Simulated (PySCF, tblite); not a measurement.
**C₇H₈Ge: geometry, infrared bands and NMR shifts**

Wanted: the infrared bands and NMR shifts of C₇H₈Ge (`C#[C][GeH]([C]#C)[CH2]C=C`), by calculation.

Computed with tblite 0.8.0 and PySCF 2.14.0, with density-fitted response routines of our own, on a single molecule in the gas phase. Atoms count from 0, in the outputs and in this text.

### 1 Starting geometry

16 atoms, charge 0, multiplicity 1; geometry from: force field or distance geometry start.

Bonds of the start (Å): C0–C1 1.21, C1–Ge2 1.89, Ge2–C3 1.91, C3–C4 1.20, Ge2–C5 1.95, C5–C6 1.49, C6–C7 1.34, C0–H8 1.07, Ge2–H9 1.55, C4–H10 1.06, C5–H11 1.11, C5–H12 1.09, C6–H13 1.07, C7–H14 1.09, C7–H15 1.10.

### 2 Optimising the geometry with GFN2-xTB

What the job is given:

```
{"job": {"kind": "relax", "xc": "GFN2-xTB", "basis": "xTB"}, "charge": 0, "multiplicity": 1}
C      1.868000     2.579800     1.861400
C      1.472600     1.529400     1.410300
Ge     0.874800    -0.131400     0.721500
C      2.140100    -0.818900    -0.531300
C      2.957000    -1.252000    -1.296600
C     -0.815300     0.223900    -0.179800
C     -2.014500    -0.164400     0.606400
C     -2.830700    -1.083100     0.063200
H      2.208300     3.517000     2.245500
H      0.722000    -1.186700     1.848100
H      3.681500    -1.608700    -1.990900
H     -0.875100     1.321500    -0.316800
H     -0.801100    -0.242600    -1.170300
H     -2.235500     0.245200     1.564600
H     -2.623000    -1.508700    -0.914400
H     -3.736800    -1.411400     0.602700
```

Command:

```
$ OMP_NUM_THREADS=1 python probes_run.py task.json out
```

The driver reads the jobs from task.json and runs them one after another.

What it wrote:

```text
step      E/eV     max force
  0    -565.33587    2.580
  1    -565.40145    1.704
  2    -565.42880    1.385
  3    -565.44650    1.017
  4    -565.46143    0.323
  5    -565.47126    0.352
  6    -565.48553    0.398
  7    -565.49132    0.463
  8    -565.49379    0.557
  9    -565.49872    0.204
 10    -565.50174    0.163
 11    -565.50455    0.189
 12    -565.50623    0.138
 13    -565.50743    0.114
 14    -565.50857    0.095
 15    -565.50972    0.111
 16    -565.51055    0.071
 17    -565.51104    0.068
 18    -565.51143    0.066
 19    -565.51190    0.072
 20    -565.51240    0.060
 21    -565.51284    0.057
 22    -565.51315    0.050
 23    -565.51339    0.038
 24    -565.51358    0.033
 25    -565.51375    0.035
 26    -565.51393    0.035
 27    -565.51414    0.043
 28    -565.51437    0.043
 29    -565.51461    0.049
 30    -565.51486    0.051
 31    -565.51516    0.045
 32    -565.51552    0.047
 33    -565.51594    0.063
 34    -565.51642    0.084
 35    -565.51694    0.084
 36    -565.51742    0.054
 37    -565.51779    0.048
 38    -565.51806    0.041
 39    -565.51831    0.060
 40    -565.51862    0.063
 41    -565.51894    0.048
 42    -565.51922    0.053
 43    -565.51944    0.050
 44    -565.51963    0.050
 45    -565.51981    0.043
 46    -565.51994    0.028
 47    -565.52004    0.028
 48    -565.52015    0.033
 49    -565.52031    0.047
 50    -565.52050    0.048
 51    -565.52068    0.042
 52    -565.52083    0.045
 53    -565.52100    0.043
 54    -565.52122    0.054
 55    -565.52146    0.047
 56    -565.52166    0.030
 57    -565.52182    0.033
 58    -565.52203    0.050
 59    -565.52232    0.070
 60    -565.52264    0.063
 61    -565.52285    0.034
 62    -565.52297    0.032
 63    -565.52305    0.046
 64    -565.52317    0.052
 65    -565.52334    0.040
 66    -565.52347    0.022
 67    -565.52355    0.024
 68    -565.52366    0.028
 69    -565.52379    0.033
 70    -565.52393    0.032
 71    -565.52408    0.034
 72    -565.52423    0.044
 73    -565.52442    0.052
 74    -565.52471    0.062
 75    -565.52514    0.077
 76    -565.52550    0.075
 77    -565.52602    0.078
 78    -565.52627    0.052
 79    -565.52660    0.040
 80    -565.52688    0.063
 81    -565.52737    0.075
 82    -565.52773    0.051
 83    -565.52794    0.035
 84    -565.52803    0.020
 85    -565.52812    0.034
 86    -565.52826    0.043
 87    -565.52850    0.043
 88    -565.52871    0.031
 89    -565.52884    0.032
 90    -565.52896    0.043
 91    -565.52907    0.033
 92    -565.52932    0.046
 93    -565.52961    0.074
 94    -565.52998    0.072
 95    -565.53035    0.041
 96    -565.53053    0.046
 97    -565.53081    0.046
 98    -565.53109    0.055
 99    -565.53188    0.065
100    -565.53219    0.065
101    -565.53249    0.045
102    -565.53281    0.045
103    -565.53310    0.050
104    -565.53387    0.083
105    -565.53492    0.145
106    -565.53638    0.189
107    -565.53843    0.113
108    -565.54031    0.084
109    -565.54173    0.096
110    -565.54279    0.155
111    -565.54344    0.119
112    -565.54465    0.071
113    -565.54530    0.075
114    -565.54573    0.123
115    -565.54618    0.058
116    -565.54667    0.049
117    -565.54706    0.052
118    -565.54760    0.079
119    -565.54805    0.052
120    -565.54848    0.052
121    -565.54890    0.045
122    -565.54916    0.052
123    -565.54952    0.048
124    -565.55010    0.067
125    -565.55078    0.057
126    -565.55141    0.085
127    -565.55191    0.069
128    -565.55237    0.057
129    -565.55276    0.082
130    -565.55330    0.106
131    -565.55388    0.075
132    -565.55474    0.104
133    -565.55528    0.072
134    -565.55577    0.060
135    -565.55622    0.075
136    -565.55643    0.036
137    -565.55657    0.030
138    -565.55700    0.039
139    -565.55729    0.050
140    -565.55779    0.065
141    -565.55813    0.061
142    -565.55822    0.093
143    -565.55847    0.095
144    -565.55861    0.059
145    -565.55876    0.028
146    -565.55897    0.056
147    -565.55927    0.050
148    -565.55952    0.062
149    -565.55979    0.063
150    -565.56005    0.046
151    -565.56034    0.067
152    -565.56069    0.063
153    -565.56105    0.072
154    -565.56147    0.067
155    -565.56189    0.052
156    -565.56227    0.062
157    -565.56259    0.048
158    -565.56282    0.033
159    -565.56298    0.046
160    -565.56316    0.031
161    -565.56338    0.037
162    -565.56357    0.031
163    -565.56374    0.043
164    -565.56385    0.031
165    -565.56399    0.022
166    -565.56407    0.024
167    -565.56418    0.022
168    -565.56425    0.014
169    -565.56428    0.011
170    -565.56431    0.011
171    -565.56433    0.010
172    -565.56434    0.007
```

Relaxation path: (not every step is listed)

```tsv
step	energy from step 0 (eV)	largest force (eV/Å)
0	0.0000	2.5804
1	-0.0656	1.7044
2	-0.0929	1.3854
3	-0.1106	1.0166
4	-0.1256	0.3231
5	-0.1354	0.3523
6	-0.1497	0.3982
7	-0.1554	0.4633
8	-0.1579	0.5574
23	-0.1775	0.0377
38	-0.1822	0.0414
53	-0.1851	0.0428
68	-0.1878	0.0279
83	-0.1921	0.0353
98	-0.1952	0.0545
113	-0.2094	0.0751
128	-0.2165	0.0573
143	-0.2226	0.0951
158	-0.2269	0.0325
167	-0.2283	0.0219
168	-0.2284	0.0143
169	-0.2284	0.0107
170	-0.2284	0.0108
171	-0.2285	0.0102
172	-0.2285	0.0073
```

Distances of close pairs at the start and the end, largest changes first:

```tsv
bond	before (Å)	after (Å)	change (Å)
Ge2–C5	1.948	1.993	+0.045
Ge2–H9	1.551	1.508	-0.043
C7–H15	1.104	1.077	-0.028
C6–C7	1.344	1.321	-0.022
C6–H13	1.065	1.084	+0.018
C0–H8	1.068	1.053	-0.015
C5–H11	1.108	1.093	-0.015
C4–H10	1.065	1.053	-0.012
```

The end geometry stands in the next job.

### 3 Infrared spectrum with GFN2-xTB

What the job is given:

```
{"job": {"kind": "ir", "xc": "GFN2-xTB", "basis": "xTB"}, "charge": 0, "multiplicity": 1}
C      1.441333     2.176649     2.165901
C      1.249692     1.176443     1.526156
Ge     0.890530    -0.377810     0.485929
C      2.371464    -0.626742    -0.688914
C      3.289083    -0.781801    -1.450680
C     -0.796003    -0.132328    -0.547289
C     -1.934208     0.137253     0.368187
C     -2.896486    -0.727092     0.638552
H      1.616905     3.047161     2.732247
H      0.831937    -1.555055     1.426513
H      4.099310    -0.919843    -2.109227
H     -0.645894     0.708466    -1.228632
H     -0.979248    -1.027087    -1.143833
H     -1.923301     1.108566     0.848307
H     -2.927848    -1.701492     0.177339
H     -3.694864    -0.496343     1.323000
```

What it wrote:

```text
mode    cm-1     km/mol
  1      34.8      0.11
  2      56.6      0.09
  3      72.6      0.01
  4      82.1      0.05
  5     106.6      0.04
  6     196.1      0.23
  7     204.9      1.01
  8     265.6     25.43
  9     267.6     10.44
 10     309.2     33.13
 11     396.6      8.24
 12     478.7     22.13
 13     521.8     58.09
 14     527.8     41.21
 15     605.6     88.93
 16     644.3     40.38
 17     669.9      6.84
 18     676.3     52.39
 19     678.4    103.69
 20     684.0      4.07
 21     693.9    113.21
 22     786.8     80.60
 23     883.9     17.38
 24     949.1     14.54
 25    1013.0     10.32
 26    1042.3     18.87
 27    1159.2     44.32
 28    1184.5      2.81
 29    1292.5      4.16
 30    1409.3      5.85
 31    1441.5      0.86
 32    1706.6     26.66
 33    1941.8    380.15
 34    2182.5     23.21
 35    2185.9     12.30
 36    2941.6     33.70
 37    2967.9     27.98
 38    3038.9     40.45
 39    3092.0     28.78
 40    3123.4     52.88
 41    3343.0      0.13
 42    3343.5      0.06
```

The strongest bands and the atoms that carry them (share of the mass-weighted mode):

```tsv
cm⁻¹	km/mol	atoms
522	58.1	Ge2 30 %, C4 19 %, C0 16 %, C3 16 %
606	88.9	H9 73 %
676	52.4	H8 50 %, H10 33 %
678	103.7	H10 44 %, H8 31 %
694	113.2	H9 37 %, H10 18 %, H8 17 %
787	80.6	H11 26 %, C5 26 %, H12 22 %, H9 13 %
1942	380.1	H9 99 %
3123	52.9	H15 73 %, H14 16 %
```

### 4 NMR shieldings: PBE0/pcSseg-1

The job, as its differences from that of step 3:

```diff
@@ -1,2 +1,2 @@
-{"job": {"kind": "ir", "xc": "GFN2-xTB", "basis": "xTB"}, "charge": 0, "multiplicity": 1}
+{"job": {"kind": "nmr", "xc": "PBE0", "basis": "pcSseg-1"}, "charge": 0, "multiplicity": 1}
 C      1.441333     2.176649     2.165901
```

Method: GIAO PBE0/pcSseg-1 NMR shielding, non-relativistic, gas phase.

What it wrote:

```text
coarse grid: 63456 points
cycle   1  E = -2347.4282829148  dE =  2.419e-01  |g| = 1.033e+00  |ddm| = 4.082e+00
cycle   2  E = -2347.3992652739  dE =  2.902e-02  |g| = 1.087e+00  |ddm| = 1.539e+00
cycle   3  E = -2347.5516907990  dE = -1.524e-01  |g| = 8.457e-02  |ddm| = 8.734e-01
cycle   4  E = -2347.5521274537  dE = -4.367e-04  |g| = 4.579e-02  |ddm| = 9.700e-02
cycle   5  E = -2347.5525920210  dE = -4.646e-04  |g| = 1.770e-02  |ddm| = 4.348e-02
cycle   6  E = -2347.5526621510  dE = -7.013e-05  |g| = 4.452e-03  |ddm| = 1.439e-02
cycle   7  E = -2347.5526663509  dE = -4.200e-06  |g| = 2.166e-03  |ddm| = 4.567e-03
final grid: 134472 points
cycle   8  E = -2347.5526047154  dE =  3.016e-06  |g| = 4.084e-03  |ddm| = 4.952e-03
cycle   9  E = -2347.5525917014  dE =  1.301e-05  |g| = 8.240e-03  |ddm| = 8.427e-03
cycle  10  E = -2347.5526087632  dE = -1.706e-05  |g| = 9.044e-04  |ddm| = 5.674e-03
cycle  11  E = -2347.5526089724  dE = -2.093e-07  |g| = 6.084e-05  |ddm| = 6.645e-04
cycle  12  E = -2347.5526089733  dE = -8.304e-10  |g| = 1.782e-05  |ddm| = 5.967e-05
converged SCF energy = -2347.5526089733

GIAO shielding tensors (ppm)
atom      isotropic    diamagn.    paramagn.     s11        s22        s33       span
  0 C       83.790     259.395    -175.605     -2.633     -0.370    254.373    257.006
  1 C      100.654     268.419    -167.765      3.997      5.759    292.206    288.209
  2 Ge    1491.184    2751.789   -1260.606   1436.773   1471.964   1564.814    128.041
  3 C       99.999     267.487    -167.487      1.912      5.174    292.911    290.999
  4 C       84.580     259.364    -174.784      0.141      0.808    252.790    252.650
  5 C      157.161     249.571     -92.410    136.757    156.144    178.583     41.826
  6 C       45.088     255.523    -210.434    -78.276     50.101    163.440    241.716
  7 C       65.192     252.227    -187.034    -47.193     86.246    156.523    203.716
  8 H       29.866      33.018      -3.151     24.375     24.655     40.569     16.194
  9 H       27.110      26.519       0.590     21.243     21.711     38.375     17.132
 10 H       29.890      32.932      -3.042     24.509     24.626     40.534     16.026
 11 H       29.309      30.609      -1.300     25.212     28.201     34.515      9.304
 12 H       29.555      31.479      -1.924     25.207     28.670     34.789      9.582
 13 H       25.341      31.198      -5.857     22.821     23.709     29.493      6.672
 14 H       26.317      30.427      -4.110     22.583     25.445     30.922      8.339
 15 H       26.424      27.978      -1.554     23.273     25.255     30.742      7.469
```

It took 36 s on 1 thread of Arm Neoverse V1, shared host; peak memory 1 GiB.

Shifts follow as δ = σ(reference) − σ, with reference shieldings (ppm) from runs at the same level and on the same kind of geometry: ¹H TMS 31.72, ¹³C TMS 186.9, ⁷³Ge GeMe4 1331. The references are single molecules in the gas phase. Atoms listed in one row are averaged.

```tsv
atoms	environment	σ (ppm)	δ (ppm)
C6	alkene CH	45.1	141.8
C7	terminal =CH2 carbon	65.2	121.7
C0, C4	terminal alkyne carbon	84.2	102.7
C1, C3	alkyne carbon	100.3	86.6
C5	allylic sp3 CH2 bonded to Ge	157.2	29.8
H13	hydrogen on an alkene CH	25.34	6.38
H14	hydrogen on a terminal =CH2 carbon	26.32	5.40
H15	hydrogen on a terminal =CH2 carbon	26.42	5.29
H9	hydrogen on a germanium bonded to 3 C	27.11	4.61
H11, H12	hydrogen on an allylic sp3 CH2 bonded to Ge	29.43	2.28
H8, H10	hydrogen on a terminal alkyne carbon	29.88	1.84
Ge2	germanium bonded to 3 C, H	1491	-160
```

Charges from the same density, by scheme (e):

```tsv
atoms	Mulliken	IAO	Hirshfeld	ESP fit
C0, C4	-0.30	-0.19	-0.09	-0.32
C1, C3	-0.16	-0.30	-0.16	-0.20
Ge2	0.94	0.85	0.42	0.61
C5	-0.43	-0.49	-0.14	-0.41
C6	-0.24	-0.13	-0.04	0.00
C7	-0.14	-0.33	-0.11	-0.54
```

Mayer bond orders: C0–C1 2.70, C1–Ge2 0.77, Ge2–C3 0.78, C3–C4 2.70, Ge2–C5 0.95, C5–C6 1.03, C6–C7 1.97.

### 5 Results

| quantity | value |
| --- | --- |
| strongest single infrared mode (GFN2-xTB) | 1942 cm⁻¹, 380 km/mol |
| zero-point energy (GFN2-xTB) | 70.3 kcal/mol |
| ¹³C shifts against TMS (PBE0/pcSseg-1, means over atoms taken as alike) | 141.8, 121.7, 102.7, 86.6, 29.8 ppm |
| ¹H shifts against TMS (PBE0/pcSseg-1, means over atoms taken as alike) | 6.38, 5.40, 5.29, 4.61, 2.28, 1.84 ppm |
| ⁷³Ge shifts against GeMe4 (PBE0/pcSseg-1) | -160 ppm |

**Reading.** The optimisation took 172 steps and gained 0.228 eV; among the close pairs (by a distance rule), Ge2–C5 changed most, from 1.948 to 1.993 Å. All 42 modes are real, so the xTB geometry is a minimum. The strongest single mode, at 1942 cm⁻¹, moves mainly H9. GFN2-xTB is a fitted tight-binding method: band positions and strengths are rough. Its intensities can rank the bands wrongly. C6 (alkene CH) lies farthest downfield among carbon, at 141.8 ppm; as expected for a trigonal carbon in a double bond. H13 (hydrogen on an alkene CH) lies farthest downfield among hydrogen, at 6.38 ppm; olefinic region. At PBE0/pcSseg-1: The widest tensor belongs to C1, C3: span 290 ppm, with a paramagnetic part of -168 ppm. Spin-orbit coupling is left out, which matters for shieldings and couplings at and beside the heavy atoms.
